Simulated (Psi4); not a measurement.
# HF/STO-3G run of GeTe (SMILES [Ge][Te])

Aim: the vertical ionisation energy of GeTe at HF/STO-3G, from 2 runs. 

The results are computed with Psi4 1.11.

**1. Starting point**

GeTe: 2 atoms, total charge 0, spin state singlet. SMILES: `[Ge][Te]`. The bond length is the measured one.

Bond lengths: Ge1–Te2 2.340 Å.

**2. A single-point energy at HF/STO-3G**

File calc.inp:

```
memory 1.6 GB

molecule system {
  0 1
  Ge     0.000000     0.000000     0.000000
  Te     0.000000     0.000000     2.340165
  symmetry c1
  no_reorient
  no_com
}

set puream true
set e_convergence 1e-09
set d_convergence 1e-08
set scf_type pk

e_tot, wfn = energy("hf/STO-3G", return_wfn=True)
oeprop(wfn, "DIPOLE", "WIBERG_LOWDIN_INDICES", "MULLIKEN_CHARGES")
print_variables()
```

On the command line:

```console
$ psi4 -n 1 calc.inp calc.out
```

calc.out:

```text
[...]
  Running in c1 symmetry.
[...]
  Nuclear repulsion =  376.277261883192011
[...]
  Multiplicity = 1
[...]
  Nalpha       = 42
  Nbeta        = 42
[...]
    Number of basis functions: 45
[...]
   @RHF iter   1: -8598.61910091996651   -4.49562e+00   1.31423e-02 DIIS/ADIIS
[...]
   @RHF iter  11: -8598.88773326213777   -1.81899e-12   3.01798e-10 DIIS
[...]
    Orbital Energies [Eh]
    ---------------------
    Doubly Occupied:
       1A   -1118.572351     2A   -400.500955     3A   -169.013353
       4A   -160.478599     5A   -160.478410     6A   -160.478410
       7A    -50.349664     8A    -45.412610     9A    -45.412610
      10A    -45.411245    11A    -33.478329    12A    -30.427636
      13A    -30.425979    14A    -30.425979    15A    -21.506217
      16A    -21.506050    17A    -21.506050    18A    -21.504932
      19A    -21.504932    20A     -6.458522    21A     -5.904561
      22A     -4.556383    23A     -4.548616    24A     -4.548616
      25A     -4.497873    26A     -4.497873    27A     -4.494886
      28A     -1.532692    29A     -1.527781    30A     -1.527781
      31A     -1.521566    32A     -1.521566    33A     -0.670596
      34A     -0.635382    35A     -0.635382    36A     -0.630633
[...]
  @RHF Final Energy: -8598.88773326213777
   => Energetics <=
    Nuclear Repulsion Energy =            376.2772618831920113
    One-Electron Energy =              -12669.4284550121428765
    Two-Electron Energy =                3694.2634598668146282
    Total Energy =                      -8598.8877332621377718
[...]
 Multipole Moments:
 ------------------------------------------------------------------------------------
     Multipole            Electronic (a.u.)      Nuclear  (a.u.)        Total (a.u.)
 ------------------------------------------------------------------------------------
 L = 1.  Multiply by 2.5417464519 to convert [e a0] to [Debye]
 Dipole X            :         -0.0000000            0.0000000           -0.0000000
 Dipole Y            :         -0.0000000            0.0000000           -0.0000000
 Dipole Z            :       -231.2177022          229.9580888           -1.2596134
 Magnitude           :                                                    1.2596134
[...]
  Mulliken Charges: (a.u.)
   Center  Symbol    Alpha    Beta     Spin     Total
       1    GE    15.83979 15.83979  0.00000  0.32041
       2    TE    26.16021 26.16021  0.00000 -0.32041
   Total alpha = 42.00000, Total beta = 42.00000, Total charge = -0.00000
  Wiberg Bond Indices using Orthogonal Lowdin Orbitals:
[...]
```

Run time: 1.8 s. Hardware: 1 thread of Intel Xeon Platinum 8488C (Sapphire Rapids), shared host; peak memory 0.2 GiB.

**3. The doublet cation: energy and forces at UHF/STO-3G**

File calc.in:

```
memory 1600 mb

molecule molecule1 {
  1 2
  Ge
  Te 1 2.340165
  symmetry c1
}

set {
  basis         STO-3G
  reference     uhf
  puream        true
  e_convergence 1e-09
  d_convergence 1e-08
  scf_type      pk
  maxiter       100
}

result, w = gradient("scf", return_wfn=True)
oeprop(w, "MAYER_INDICES", "QUADRUPOLE", "WIBERG_LOWDIN_INDICES", title="SCF")
```

On the command line:

```console
$ psi4 -n 1 calc.in calc.out
```

calc.out:

```text
[...]
  Running in c1 symmetry.
[...]
  Nuclear repulsion =  376.277261883192011
[...]
  Multiplicity = 2
[...]
  Nalpha       = 42
  Nbeta        = 41
[...]
    Number of basis functions: 45
[...]
   @UHF iter   1: -8598.40622449403600   -4.28275e+00   1.26979e-02 ADIIS/DIIS
[...]
   @UHF iter  14: -8598.67603869816412    3.63798e-12   7.55939e-09 DIIS
[...]
   @S^2 Observed:                7.792109360E-01
[...]
    Orbital Energies [Eh]
    ---------------------
    Alpha Occupied:
       1A   -1118.935785     2A   -400.828604     3A   -169.374585
       4A   -160.840933     5A   -160.839696     6A   -160.839520
       7A    -50.674274     8A    -45.737869     9A    -45.736592
      10A    -45.735863    11A    -33.836878    12A    -30.787512
      13A    -30.784926    14A    -30.783023    15A    -21.865833
      16A    -21.865680    17A    -21.864281    18A    -21.862749
      19A    -21.862446    20A     -6.776406    21A     -6.256949
      22A     -4.910888    23A     -4.904010    24A     -4.894373
      25A     -4.817151    26A     -4.811975    27A     -4.811953
      28A     -1.885553    29A     -1.883508    30A     -1.875484
      31A     -1.872024    32A     -1.871191    33A     -0.991387
      34A     -0.953774    35A     -0.953608    36A     -0.951215
[...]
  @UHF Final Energy: -8598.67603869816412
   => Energetics <=
    Nuclear Repulsion Energy =            376.2772618831920113
    One-Electron Energy =              -12641.3907524652368011
    Two-Electron Energy =                3666.4374518838808399
    Total Energy =                      -8598.6760386981641204
  UHF NO Occupations:
  HONO-2 :   40  A 1.9985905
  HONO-1 :   41  A 1.9868029
[...]
  -Total Gradient:
     Atom            X                  Y                   Z
    ------   -----------------  -----------------  -----------------
       1        0.000000000000     0.000000000000     0.056822539260
       2       -0.000000000000    -0.000000000000    -0.056822538426
[...]
 Multipole Moments:
 ------------------------------------------------------------------------------------
     Multipole            Electronic (a.u.)      Nuclear  (a.u.)        Total (a.u.)
 ------------------------------------------------------------------------------------
 L = 1.  Multiply by 2.5417464519 to convert [e a0] to [Debye]
 Dipole X            :         -0.0000000            0.0000000           -0.0000000
 Dipole Y            :         -0.0000000            0.0000000           -0.0000000
 Dipole Z            :          5.3257932           -6.7930203           -1.4672271
 Magnitude           :                                                    1.4672271
 L = 2.  Multiply by 1.3450342976 to convert [e a0^2] to [Debye ang]
 Quadrupole XX       :        -26.0154909            0.0000000          -26.0154909
 Quadrupole XY       :          0.0190801            0.0000000            0.0190801
[...]
```

It took 2.9 s on 1 thread of Intel Xeon Platinum 8488C (Sapphire Rapids), shared host; peak memory 0.2 GiB.

**4. Outcome**

At HF/STO-3G:

| quantity | value |
| --- | --- |
| singlet GeTe: total energy | -8598.88773 Eh |
| singlet GeTe: dipole moment | 3.20 D |
| singlet GeTe: HOMO energy | -6.10 eV |
| singlet GeTe: LUMO energy | 4.01 eV |
| singlet GeTe: HOMO–LUMO gap | 10.11 eV |
| doublet cation: total energy | -8598.67604 Eh |
| doublet cation: HOMO energy (highest over α and β) | -13.24 eV |
| doublet cation: LUMO energy (lowest over α and β) | -5.68 eV |
| doublet cation: ⟨S²⟩ | 0.779 |
| doublet cation: largest force on an atom | 2.922 eV/Å |
| vertical ionisation energy (to the doublet cation) | 5.761 eV |

In words: Removing an electron at fixed nuclei costs 5.76 eV (556 kJ/mol). −ε(HOMO) before ionisation, 6.10 eV, is 0.34 eV above this ionisation energy. In a minimal basis such a difference can be off by several eV, whatever the method. Relativity is left out (singlet GeTe) although the molecule holds a heavy atom. Relativity is left out (doublet cation) although the molecule holds a heavy atom.
